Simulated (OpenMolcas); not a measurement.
**One shape, several levels: singlet B2H2Cl2**

We compute a comparison of 6 runs (HF/3-21G, BLYP/aug-cc-pVDZ, M06-L/aug-cc-pVDZ, PBE/aug-cc-pVDZ, PBE0/aug-cc-pVDZ, TPSS/aug-cc-pVDZ) of singlet B2H2Cl2. 

Program for the calculation: OpenMolcas 26.06.

## 1. Starting point

B2H2Cl2 has 6 atoms, charge 0, and is taken as a singlet. As SMILES of the parent species, `[BH2-]B(Cl)Cl`. Geometry: relaxed at GFN2-xTB. This is one conformer, not always the lowest. That shape belongs to the parent species and isn't relaxed for this state.

Bond lengths: B1–B2 1.572 Å, B2–Cl3 1.831 Å, B2–Cl4 1.836 Å, B1–H5 1.196 Å, B1–H6 1.197 Å. Angles: B1–B2–Cl3 125.9°, B1–B2–Cl4 125.5°, Cl3–B2–Cl4 108.6°, B2–B1–H5 123.3°, B2–B1–H6 122.9°, H5–B1–H6 113.8°.

## 2. The energy at HF/3-21G (run 1)

geom.xyz reads:

```xyz
6

B     -0.760010     0.487400     0.201300
B      0.534770    -0.338020    -0.137360
Cl     1.977310    -0.573740     0.964820
Cl     0.846670    -1.234480    -1.708930
H     -0.923510     1.055100     1.240770
H     -1.675230     0.603740    -0.560600
```

run.inp reads:

```
>>> EXPORT MOLCAS_PRINT=2
&GATEWAY
BasLib
$CurrDir
Coord
geom.xyz
Basis
3-21G
Group
NoSym
&SEWARD
&SCF
Thresholds
1e-10 1e-07 1e-07 1e-05
PrOrbitals
0
```

The basis set 3-21G is read from a file made from the Basis Set Exchange's data (not shown).

Command:

```bash
$ export MOLCAS_MEM=1860
$ pymolcas run.inp > run.log
```

The log of the run:

```text
--- Start Module: gateway ---
[...]
--- Stop Module: gateway /rc=_RC_ALL_IS_WELL_ ---
--- Start Module: seward ---
[...]
      Basis functions           48
--- Stop Module: seward /rc=_RC_ALL_IS_WELL_ ---
--- Start Module: scf ---
[...]
       Convergence after  13 Iterations
[...]
::    Total SCF energy                               -964.8554377966
[...]
      Total spin, S                                     0.0000000000
[...]
      Total electronic charge=   46.000000
      Total            charge=   -0.000000
[...]
      Dipole Moment (debye):
      Origin of the operator (angstrom)=    0.9966   -0.6376   -0.2621
                   X= -1.9601E+00               Y=  1.2766E+00               Z=  5.4669E-01           Total=  2.4022E+00
      Quadrupole Moment (debye*angstrom):
[...]
--- Stop Module: scf /rc=_RC_ALL_IS_WELL_ ---
[...]
```

Wall time 1.3 s (1 thread of Intel Xeon 6975P-C (Granite Rapids), shared host); peak memory 0.38 GiB.

## 3. The energy at BLYP/aug-cc-pVDZ (run 2)

mol.input reads:

```
* B2Cl2H2 Kohn-Sham DFT
>>> EXPORT MOLCAS_PRINT=2

&GATEWAY
  BasLib=$CurrDir
  Coord
  6
  angstrom
  B       -0.760010       0.487400       0.201300
  B        0.534770      -0.338020      -0.137360
  Cl       1.977310      -0.573740       0.964820
  Cl       0.846670      -1.234480      -1.708930
  H       -0.923510       1.055100       1.240770
  H       -1.675230       0.603740      -0.560600
  Basis=aug-cc-pVDZ
  Group=NoSym

&SEWARD
  GridInput
  Grid=UltraFine
  End of Grid

&SCF
  KSDFT=BLYP
  Thresholds=1e-10 1e-07 1e-07 1e-05
  PrOrbitals=1 1
```

The basis set aug-cc-pVDZ is read from a file made from the Basis Set Exchange's data (not shown).

Command:

```bash
$ export MOLCAS_MEM=1860
$ pymolcas mol.input > mol.log
```

The log of the run:

```text
--- Start Module: gateway ---
[...]
--- Stop Module: gateway /rc=_RC_ALL_IS_WELL_ ---
--- Start Module: seward ---
[...]
      Basis functions          118
--- Stop Module: seward /rc=_RC_ALL_IS_WELL_ ---
[...]
--- Start Module: scf ---
[...]
       Convergence after  16 Iterations
[...]
::    Total KS-DFT energy                            -971.2960319893
[...]
      Total spin, S                                     0.0000000000
[...]
      Total electronic charge=   46.000000
      Total            charge=   -0.000000
[...]
      Dipole Moment (debye):
      Origin of the operator (angstrom)=    0.9966   -0.6376   -0.2621
                   X= -7.0653E-01               Y=  4.6891E-01               Z=  2.1202E-01           Total=  8.7408E-01
      Quadrupole Moment (debye*angstrom):
[...]
--- Stop Module: scf /rc=_RC_ALL_IS_WELL_ ---
[...]
```

Wall time 36 s (1 thread of Intel Xeon 6975P-C (Granite Rapids), shared host); peak memory 0.74 GiB.

## 4. A single-point energy at M06-L/aug-cc-pVDZ (run 3)

coord.xyz reads:

```xyz
6

B     -0.760010     0.487400     0.201300
B      0.534770    -0.338020    -0.137360
Cl     1.977310    -0.573740     0.964820
Cl     0.846670    -1.234480    -1.708930
H     -0.923510     1.055100     1.240770
H     -1.675230     0.603740    -0.560600
```

mol.inp reads:

```
* B2Cl2H2 Kohn-Sham DFT

&GATEWAY
 BasLib = $CurrDir
 Coord = coord.xyz
 Basis = aug-cc-pVDZ
 Group = NoSym

&SEWARD
 GridInput
 Grid=UltraFine
 End of Grid

&SCF
 KSDFT = M06L
 Thresholds = 1e-10 1e-07 1e-07 1e-05
 PrOrbitals = 1 2
```

The basis set aug-cc-pVDZ is read from a file made from the Basis Set Exchange's data (not shown).

Command:

```bash
$ export MOLCAS_MEM=1860
$ pymolcas mol.inp > mol.log
```

The log of the run:

```text
--- Start Module: gateway ---
[...]
--- Stop Module: gateway /rc=_RC_ALL_IS_WELL_ ---
--- Start Module: seward ---
[...]
      Basis functions          118
--- Stop Module: seward /rc=_RC_ALL_IS_WELL_ ---
[...]
--- Start Module: scf ---
[...]
       Convergence after  14 Iterations
[...]
::    Total KS-DFT energy                            -971.3283513358
[...]
      Total spin, S                                     0.0000000000
[...]
      Total electronic charge=   46.000000
      Total            charge=   -0.000000
[...]
      Dipole Moment (debye):
      Origin of the operator (angstrom)=    0.9966   -0.6376   -0.2621
                   X= -9.2664E-01               Y=  6.1183E-01               Z=  2.7240E-01           Total=  1.1433E+00
      Quadrupole Moment (debye*angstrom):
[...]
--- Stop Module: scf /rc=_RC_ALL_IS_WELL_ ---
[...]
```

It took 44 s on 1 thread of Intel Xeon 6975P-C (Granite Rapids), shared host; peak memory 0.74 GiB.

Runs 4 to 5 aren't shown in full; the table further down has their settings and results.

## 5. The energy at TPSS/aug-cc-pVDZ (run 6)

mol.xyz reads:

```xyz
6

B     -0.760010     0.487400     0.201300
B      0.534770    -0.338020    -0.137360
Cl     1.977310    -0.573740     0.964820
Cl     0.846670    -1.234480    -1.708930
H     -0.923510     1.055100     1.240770
H     -1.675230     0.603740    -0.560600
```

mol.inp reads:

```
&GATEWAY
BASLIB=$CurrDir
COORD=mol.xyz
BASIS=aug-cc-pVDZ
GROUP=NoSym
&SEWARD
GRIDINPUT
Grid=UltraFine
End of Grid
&SCF
KSDFT=2
1.0 MGGA_X_TPSS
1.0 MGGA_C_TPSS
THRESHOLDS=1e-10 1e-07 1e-07 1e-05
PRORBITALS=1 2
```

The basis set aug-cc-pVDZ is read from a file made from the Basis Set Exchange's data (not shown).

Command:

```bash
$ export MOLCAS_MEM=1860
$ pymolcas mol.inp > mol.log
```

The log of the run:

```text
--- Start Module: gateway ---
[...]
--- Stop Module: gateway /rc=_RC_ALL_IS_WELL_ ---
--- Start Module: seward ---
[...]
      Basis functions          118
--- Stop Module: seward /rc=_RC_ALL_IS_WELL_ ---
[...]
--- Start Module: scf ---
[...]
       Convergence after  15 Iterations
[...]
::    Total KS-DFT energy                            -971.3947135907
[...]
      Total spin, S                                     0.0000000000
[...]
      Total electronic charge=   46.000000
      Total            charge=   -0.000000
[...]
      Dipole Moment (debye):
      Origin of the operator (angstrom)=    0.9966   -0.6376   -0.2621
                   X= -7.7126E-01               Y=  5.1087E-01               Z=  2.2976E-01           Total=  9.5321E-01
      Quadrupole Moment (debye*angstrom):
[...]
--- Stop Module: scf /rc=_RC_ALL_IS_WELL_ ---
[...]
```

It took 47 s on 1 thread of Intel Xeon 6975P-C (Granite Rapids), shared host; peak memory 0.74 GiB.

## 6. Overview of the runs

```tsv
run	level	integration grid	energy (Eh)	dipole moment (D)	HOMO energy (eV)	LUMO energy (eV)	wall time
1	HF/3-21G	–	-964.855438	2.40	-12.31	-0.84	1.3 s
2	BLYP/aug-cc-pVDZ	UltraFine	-971.296032	0.87	-7.34	-4.86	36 s
3	M06-L/aug-cc-pVDZ	UltraFine	-971.328351	1.14	-7.77	-4.67	44 s
4	PBE/aug-cc-pVDZ	UltraFine	-970.868405	0.87	-7.50	-5.04	35 s
5	PBE0/aug-cc-pVDZ	UltraFine	-970.959216	1.16	-8.87	-4.15	30 s
6	TPSS/aug-cc-pVDZ	UltraFine	-971.394714	0.95	-7.59	-4.87	47 s
```

## 7. What came out

```
            quantity          value
 run 6: total energy  -971.39471 Eh
run 6: dipole moment         0.95 D
  run 6: HOMO energy       -7.59 eV
  run 6: LUMO energy       -4.87 eV
run 6: HOMO–LUMO gap        2.72 eV
```

What this shows: The dipole moment runs from 0.87 D (BLYP/aug-cc-pVDZ) to 2.40 D (HF/3-21G). The two ends differ in method and basis. The HOMO–LUMO gap runs from 2.46 eV (PBE/aug-cc-pVDZ) to 11.47 eV (HF/3-21G). Totals of different functionals can't be ranked against each other. All runs together took 3.2 min, the longest 47 s.
